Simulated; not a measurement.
# Ru: a surface, (10-10), 4 layers, part 2 of 3

What do the surfaces of Ru (10-10), 4 layers cost, and how tightly do they hold an electron? The runs shown use PAW. Its runs: bulk cell relaxed (PAW); bulk in the slab's orientation (PAW); the reference run (PAW); atoms relaxed (PAW); field of 0.2 V/Å along the normal (PAW); no images along the normal (PAW); core holes in 3d of Ru (PAW).

DFT r²SCAN; a cell built from a prototype (hcp type), not taken from measurement. The steps go on from the part before.

**5. Slab as cut, PAW**

input.yaml reads:

```yaml
crystal:
  lattice:
    - [2.7028907935, 0.0, 0.0]
    - [0.0, 4.2643690372, 0.0]
    - [0.0, 0.0, 19.121]
  atoms:
    - { symbol: Ru, position: [0.0, 0.75, 0.4183873892] }
    - { symbol: Ru, position: [0.5, 0.25, 0.4591936949] }
    - { symbol: Ru, position: [0.5, 0.75, 0.5408063051] }
    - { symbol: Ru, position: [0.0, 0.25, 0.5816126108] }
kpoints:
  mp_grid: { grid: [12, 8, 1] }
scf:
  occupations: { method: fermi_dirac, width: 0.05 }
hamiltonian:
  xc: r2scan
  pseudopotentials: { kind: paw }
output:
  forces: true
  stress: true
  eigenvalues: true
  populations: true
efield:
  axis: 3
  amplitude: 0
  dipole_correction: true
```

Run with:

```sh
$ dft run input.yaml --threads 1 --pin off --max-ram 3584MiB --backend cpu --events-out ev --progress --plain --runs-dir out
```

Standard output:

```text
Engine: dft
Pseudopotentials: kind: paw
Pseudopotential: Ru, paw, valence charge 16, recommended cutoff 500 eV (meta_gga)
Functional definition: r2SCAN
  parameter k0 = 0.174
  parameter k1 = 0.065
  parameter a1 = 4.9479
  exchange = r2scan_x(k0 = k0, k1 = k1, a1 = a1)
  correlation = r2scan_c
Crystal: 4 atoms, lattice volume = 220.391 Å³
Basis set: ecut = 500 eV, 5591 PW (Γ), exchange–correlation on 80×128×576 points (64 copies of the dense FFT grid, shifted against one another)
Bands: 39, of which v1, the nominal top of the filled ones, is band 32 counted from 1 (31 counted from 0)
Symmetry: 4 space group operations
k-points: 35 of 96
Non-local potential: Ru, projectors of the file, l = 0: 3, l = 1: 2, l = 2: 2, l = 3: 1
PAW form: soft (Blöchl's): semilocal exchange-correlation on the pseudo side does not see the compensation charge
PAW frozen core: Ru, regenerated for the run's functional (the file was generated under x = pbe(κ = 0.804, μ = 0.2195149727645171), c = pbe(β = 0.06672455060314922))
PAW one-centre angular grid: Ru, 590 points (default); XC on 160 Gauss nodes
Initial density: superposition of atomic densities (neutral atoms: chi_scale 0, normalization atom), corrected by the library's trained network
Initial wavefunctions: pseudopotential atomic-orbital guess
Functional: x = r2scan, c = r2scan; τ floored in thin density (d = 2e-4 eV/Å³)
SCF iter   1: F=—  HF=-23558.195102 eV  |F-HF|=—  |Δ(HF+E_count)|=         —  Δρ=6.79e-3  dr2=4.67e-2  dr2_τ=3.24e-2  ethr=1.77e-3  p=0.000 e·Å  D=6.32e-14 V/Å  ΔV_dip=-0.00 eV  dr2_dipole=5.43e-12  V_vac-E_F(+/−)=4.81/4.81 eV  ⟨swp⟩=8.7  Hψ=6254  notcnv=0
efield: sawtooth ramp at fractional position 0.9500 (placed from the atoms, in the widest stretch of the axis that holds none; the zero of the levels goes with the place), width 0.1000; the density the first Hamiltonian is built on has a dipole p = 0.000 e·Å; the dipole correction subtracts the counter field D = 6.32e-14 V/Å, which shifts the + side's vacuum level by -0.00 eV against the − side's; the planar-averaged density in the ramp window peaks in size at 3.4e-5 e/Å³
preconditioner: auto → LDOS  [metal: Δε(μ)=0.034 eV  Ē_g=4.345 eV  σ=0.050 eV  W_gap=0.17  n_scr=34 (ndim 8)  ℏωp=14.1 eV  f_vac=0.655  D(μ)=6.52/eV (n_scr^D=36)  β→1.0]
SCF iter   2: F=—  HF=-23558.254363 eV  |F-HF|=—  |Δ(HF+E_count)|=   5.93e-2  Δρ=4.26e-3  dr2=5.14e-2  dr2_τ=3.28e-3  ethr=7.29e-5  p=-0.000 e·Å  D=-2.04e-5 V/Å  ΔV_dip=0.00 eV  dr2_dipole=3.80e-8  V_vac-E_F(+/−)=4.86/4.86 eV  ⟨swp⟩=3.0  Hψ=3608  notcnv=0  defer=4
SCF iter   3: F=—  HF=-23558.245208 eV  |F-HF|=—  |Δ(HF+E_count)|=   9.16e-3  Δρ=1.11e-3  dr2=7.56e-3  dr2_τ=2.97e-4  ethr=7.29e-5  p=-0.000 e·Å  D=-9.01e-6 V/Å  ΔV_dip=0.00 eV  dr2_dipole=1.34e-9  V_vac-E_F(+/−)=4.89/4.89 eV  ⟨swp⟩=2.8  Hψ=2668  notcnv=0  defer=4
SCF iter   4: F=—  HF=-23558.244334 eV  |F-HF|=—  |Δ(HF+E_count)|=   8.74e-4  Δρ=5.08e-4  dr2=5.51e-4  dr2_τ=1.59e-4  ethr=1.18e-5  p=-0.000 e·Å  D=-7.93e-7 V/Å  ΔV_dip=0.00 eV  dr2_dipole=8.62e-11  V_vac-E_F(+/−)=4.88/4.88 eV  ⟨swp⟩=2.4  Hψ=2272  notcnv=0  defer=4
SCF iter   5: F=—  HF=-23558.244367 eV  |F-HF|=—  |Δ(HF+E_count)|=   3.32e-5  Δρ=1.19e-4  dr2=6.38e-5  dr2_τ=2.20e-6  ethr=8.61e-7  p=-0.000 e·Å  D=-7.09e-7 V/Å  ΔV_dip=0.00 eV  dr2_dipole=2.19e-10  V_vac-E_F(+/−)=4.88/4.88 eV  ⟨swp⟩=3.1  Hψ=2606  notcnv=0  defer=4
SCF iter   6: F=—  HF=-23558.244518 eV  |F-HF|=—  |Δ(HF+E_count)|=   1.51e-4  Δρ=4.24e-5  dr2=6.81e-6  dr2_τ=2.08e-7  ethr=9.97e-8  p=-0.000 e·Å  D=-1.27e-7 V/Å  ΔV_dip=0.00 eV  dr2_dipole=1.06e-11  V_vac-E_F(+/−)=4.87/4.87 eV  ⟨swp⟩=2.3  Hψ=1979  notcnv=0  defer=4
SCF iter   7: F=—  HF=-23558.244522 eV  |F-HF|=—  |Δ(HF+E_count)|=   3.73e-6  Δρ=1.16e-5  dr2=4.14e-7  dr2_τ=1.85e-8  ethr=1.06e-8  p=-0.000 e·Å  D=-4.69e-8 V/Å  ΔV_dip=0.00 eV  dr2_dipole=8.38e-13  V_vac-E_F(+/−)=4.87/4.87 eV  ⟨swp⟩=2.1  Hψ=1898  notcnv=0  defer=4
SCF iter   8: F=—  HF=-23558.244522 eV  |F-HF|=—  |Δ(HF+E_count)|=   5.01e-7  Δρ=6.34e-6  dr2=1.32e-7  dr2_τ=6.74e-9  ethr=1.56e-10  p=0.000 e·Å  D=1.09e-7 V/Å  ΔV_dip=-0.00 eV  dr2_dipole=4.59e-16  V_vac-E_F(+/−)=4.87/4.87 eV  ⟨swp⟩=9.1  Hψ=6980  notcnv=0
SCF iter   9: F=-23558.244522 eV  HF=-23558.244522 eV  |F-HF|=6.37e-9  |Δ(HF+E_count)|=  1.02e-10  Δρ=1.45e-6  dr2=3.85e-9  dr2_τ=3.28e-10  ethr=1.56e-10  p=0.000 e·Å  D=5.43e-9 V/Å  ΔV_dip=-0.00 eV  dr2_dipole=5.83e-14  V_vac-E_F(+/−)=4.87/4.87 eV  ⟨swp⟩=5.4  Hψ=5044  notcnv=0
SCF 1 converged in 9 iterations: F = -23558.244522 eV  dr2 = 3.85e-9
SCF converged after 9 iterations
Free energy (F): -23558.244522 eV
Harris-Foulkes:  -23558.244522 eV  (|F-HF|=6.37e-9)
Internal energy: -23558.191454 eV  (E = F + TS)
E sigma→0 (E₀):  -23558.217988 eV
Entropy (-TS):   -0.053068 eV (-13.267 meV/atom)
Fermi energy:    2.142693 eV
Dipole field:    D = -0.000000 V/Å  (p = -0.000000 e·Å, saw-weighted, corrected)
Work function:   Φ+ = 4.8708 eV   Φ− = 4.8708 eV
Levels:          The Fermi level and band energies are counted from a zero that moves with the ramp; work functions are not
--- Per-component energies (eV) ---
  E_band       = -1612.768271
  E_kinetic    = 2047.450769
  E_local      = -65498.653140  (includes V_loc(G=0)·N_el)
  E_nonlocal   = 1376.430880
  E_hartree    = 31179.930757
  E_xc         = -729.062518
  E_vxc        = -1056.355839  (∫ρ·V_xc dr)
  E_paw        = -13917.243806  (= ΣΔE_a)
  E_vpaw       = -916.421160  (= ΣTr[D̂ρ^β])
  E_aug_tail   = 0.000378  (compensation charges beyond the density's cutoff)
  E_vtau       = 74.927203  (kinetic-family band-sum trace: ∫τ·v_τ [+ j·A + Jᵃ·Aᵃ] dr)
  E_efield     = 0.000000  (sawtooth field / dipole correction)
  E_vefield    = 0.000000  (∫n·V_field dr)
  E_ewald      = 21984.199048
  E_core_change = -1.243822  (= ΣΔE_core)
  E_smearing   = -0.053068  (= −TS)
  E_closure    = 0.000000  (closes the sum)
  Σ components = -23558.244522   (vs F -23558.244522, Δ=0.00e0)
--- Forces (eV/Å), atoms counted from 1 ---
  atom   1  Ru     0.00000000     0.00000000     1.43760351
  atom   2  Ru     0.00000000     0.00000000     0.15999080
  atom   3  Ru     0.00000000     0.00000000    -0.15999055
  atom   4  Ru     0.00000000     0.00000000    -1.43760299
  max |Σ_I F_I| component: 7.68e-7 eV/Å
--- Stress (GPa, compression-positive) ---
       -5.543328       0.000000       0.000000
        0.000000      -5.329173       0.000000
        0.000000       0.000000      -3.443322
  P = ⅓ Tr σ = -4.7719 GPa (-47.719 kbar)
--- Band table (eV; the first three rows and the last of 35) ---
  k-point 0: bands = ["-73.0620", "-72.9642", "-72.6516", "-72.6312", "-42.6995", "-42.3594", "-42.3395", "-42.1778", "-42.0032", "-41.8908", "-41.7807", "-41.7423", "-41.6474", "-41.5650", "-41.5605", "-41.5095", "-4.7004", "-3.5504", "-3.4998", "-2.8756", "-2.3049", "-0.7836", "-0.4415", "-0.3098", "0.1820", "0.4076", "0.4459", "0.4593", "0.7025", "0.9510", "0.9779", "1.1918", "1.2338", "1.6061", "3.0311", "3.0737", "3.7411", "3.8822", "4.2091"]
  k-point 1: bands = ["-73.0565", "-72.9654", "-72.6534", "-72.6339", "-42.6704", "-42.4440", "-42.2271", "-42.1940", "-41.9948", "-41.8890", "-41.7904", "-41.7472", "-41.6479", "-41.5928", "-41.5650", "-41.5158", "-4.5401", "-3.5207", "-3.4672", "-2.9816", "-1.9647", "-0.8563", "-0.6636", "-0.3349", "-0.0938", "0.1476", "0.2144", "0.2544", "1.0459", "1.1607", "1.2878", "1.2923", "1.6538", "1.7335", "2.9556", "3.0556", "3.7494", "3.8612", "4.0568"]
  k-point 2: bands = ["-73.0413", "-72.9703", "-72.6573", "-72.6410", "-42.5960", "-42.5007", "-42.2254", "-42.0957", "-41.9719", "-41.8867", "-41.8304", "-41.7563", "-41.6601", "-41.6545", "-41.5747", "-41.5329", "-4.1069", "-3.5682", "-3.2327", "-2.9283", "-1.5257", "-1.4008", "-1.0078", "-0.4690", "-0.0420", "0.0174", "0.0675", "0.1123", "0.9879", "1.4071", "1.5724", "1.7048", "1.9258", "2.6337", "2.6834", "3.0314", "3.7131", "3.7386", "3.7517"]
  k-point 34: bands = ["-72.9374", "-72.9374", "-72.6003", "-72.6003", "-42.5929", "-42.5929", "-42.5730", "-42.5730", "-41.9961", "-41.9961", "-41.8470", "-41.8470", "-41.8135", "-41.8135", "-41.6821", "-41.6821", "-3.2606", "-3.2606", "-2.9610", "-2.9610", "-1.7899", "-1.7899", "-1.3222", "-1.3222", "0.3913", "0.3913", "0.8770", "0.8770", "1.8787", "1.8787", "2.0312", "2.0312", "3.4536", "3.4536", "3.7244", "3.7244", "6.1086", "6.1086", "6.5398"]
--- Löwdin populations: 4 sites ---
  site symbol       q [e]
     0     Ru     15.8985
     1     Ru     15.9282
     2     Ru     15.9282
     3     Ru     15.8985
  spilling = 0.005415 (of n_electrons = 64.000000)
```

Run time: 49 s. Hardware: 1 thread of Intel Xeon Platinum 8375C at 2.90GHz (Ice Lake), shared host; peak memory 0.87 GiB.

In short: no gap; largest force 1.438 eV/Å; work function 4.87 eV.

**6. Atoms relaxed, PAW**

Changes to input.yaml since step 5:

```diff
@@ -21,3 +21,5 @@
   eigenvalues: true
-  populations: true
+relax:
+  f_tol: 0.01
+  max_steps: 40
 efield:
```

Run with:

```sh
$ dft run input.yaml --threads 1 --pin off --max-ram 3584MiB --backend cpu --events-out ev --progress --plain --runs-dir out
```

Standard output, cut to the lines that bear on the results:

```text
Warning: output.stress: scf.convergence.dr2_threshold = 1e-7 eV (the SCF's general default) is looser than the 4e-10 eV advised for a printed stress (1e-10 eV for each atom of the cell: 4). What an SCF threshold leaves in a stress goes as its square root, and in the free energy as the [...]
Pseudopotentials: kind: paw
Pseudopotential: Ru, paw, valence charge 16, recommended cutoff 500 eV (meta_gga)
Functional definition: r2SCAN
[...]
Crystal: 4 atoms, lattice volume = 220.391 Å³
[...]
relax step   1: F+E_penalty+E_count = -23558.24452194 eV  Δ(F+E_penalty+E_count) = +0.000e0 eV  max|allowed force component| = 1.438e0 eV/Å  Δτ_max = 0.0000 Å  (7 SCF iters, dr2 threshold 2.50e-6 eV, accepted)
[...]
relax step   2: F+E_penalty+E_count = -23558.46095252 eV  Δ(F+E_penalty+E_count) = -2.164e-1 eV  max|allowed force component| = 5.141e-1 eV/Å  Δτ_max = 0.1951 Å  (7 SCF iters, dr2 threshold 1.00e-4 eV, accepted)
[...]
relax step   3: F+E_penalty+E_count = -23558.48355965 eV  Δ(F+E_penalty+E_count) = -2.261e-2 eV  max|allowed force component| = 8.698e-2 eV/Å  Δτ_max = 0.0429 Å  (6 SCF iters, dr2 threshold 1.65e-5 eV, accepted)
```

**7. More of the same log: atoms relaxed, PAW files**

The log, continued, cut to the lines that bear on the results:

```text
SCF iter   1: F=—  HF=-23558.477181 eV  |F-HF|=—  |Δ(HF+E_count)|=         —  Δρ=7.11e-4  dr2=1.17e-3  dr2_τ=1.34e-2  ethr=2.46e-5  p=-0.000 e·Å  D=-1.29e-7 V/Å  ΔV_dip=0.00 eV  dr2_dipole=1.71e-12  V_vac-E_F(+/−)=4.91/4.91 eV  ⟨swp⟩=2.3  Hψ=2677  notcnv=0  defer=9
[...]
--- Band table (eV; the first three rows and the last of 35) ---
[...]
--- Relaxed structure (5 steps of the walk, 5 accepted, 0 SCFs on fresh bases) ---
  F+E_penalty+E_count = -23558.48416282 eV   max|allowed force component| = 3.086e-3 eV/Å
  atoms:
    - { symbol: Ru, position: [0.0, 0.75, 0.42619676083095365] }
    - { symbol: Ru, position: [0.5, 0.25, 0.4595625303305255] }
    - { symbol: Ru, position: [0.5, 0.75, 0.5404374661981097] }
    - { symbol: Ru, position: [0.0, 0.25, 0.5738032426404114] }
```

Run time: 3.3 min. Hardware: 1 thread of Intel Xeon Platinum 8375C at 2.90GHz (Ice Lake), shared host; peak memory 0.91 GiB.

Step by step:

| step | energy from step 1 (eV/cell) | largest force component (eV/Å) |
| --- | --- | --- |
| 1 | 0.0000 | 1.4377 |
| 2 | -0.2164 | 0.5141 |
| 3 | -0.2390 | 0.0870 |
| 4 | -0.2396 | 0.0031 |
| 5 | -0.2396 | 0.0031 |

Step 1 is the start. Step 5 solves the same geometry again.

The largest move, 0.15 Å, is shared by several atoms, Ru1 among them.

In short: no gap; work function 4.91 eV.

**8. Field of 0.2 V/Å along the normal, PAW**

input.yaml reads:

```yaml
crystal:
  lattice:
    - [2.7028907935, 0.0, 0.0]
    - [0.0, 4.2643690372, 0.0]
    - [0.0, 0.0, 19.121]
  atoms:
    - { symbol: Ru, position: [0.0, 0.75, 0.4261967608] }
    - { symbol: Ru, position: [0.5, 0.25, 0.4595625303] }
    - { symbol: Ru, position: [0.5, 0.75, 0.5404374662] }
    - { symbol: Ru, position: [0.0, 0.25, 0.5738032426] }
kpoints:
  mp_grid: { grid: [12, 8, 1] }
scf:
  occupations: { method: fermi_dirac, width: 0.05 }
hamiltonian:
  xc: r2scan
  pseudopotentials: { kind: paw }
output:
  forces: true
  stress: true
  eigenvalues: true
efield:
  axis: 3
  amplitude: 0.2
  dipole_correction: true
```

Run with:

```sh
$ dft run input.yaml --threads 1 --pin off --max-ram 3584MiB --backend cpu --events-out ev --progress --plain --runs-dir out
```

Standard output, cut to the lines that bear on the results:

```text
[...]
Pseudopotentials: kind: paw
Pseudopotential: Ru, paw, valence charge 16, recommended cutoff 500 eV (meta_gga)
Functional definition: r2SCAN
[...]
Crystal: 4 atoms, lattice volume = 220.391 Å³
Basis set: ecut = 500 eV, 5591 PW (Γ), exchange–correlation on 80×128×576 points (64 copies of the dense FFT grid, shifted against one another)
Bands: 39, of which v1, the nominal top of the filled ones, is band 32 counted from 1 (31 counted from 0)
[...]
  atom   1  Ru     0.00000000     0.00000000     0.00723447
  atom   2  Ru     0.00000000     0.00000000    -0.00637849
  atom   3  Ru     0.00000000     0.00000000    -0.00433829
  atom   4  Ru     0.00000000     0.00000000     0.00352788
[...]
--- Stress (GPa, compression-positive) ---
       -3.106394       0.000000       0.000000
        0.000000      -0.796231       0.000000
        0.000000       0.000000      -0.002978
  P = ⅓ Tr σ = -1.3019 GPa (-13.019 kbar)
--- Band table (eV; the first three rows and the last of 35) ---
[...]
```

It took 44 s on 1 thread of Intel Xeon Platinum 8375C at 2.90GHz (Ice Lake), shared host; peak memory 0.88 GiB.

Read from it: no gap; largest force 0.007 eV/Å.

[end of part 2 of 3]
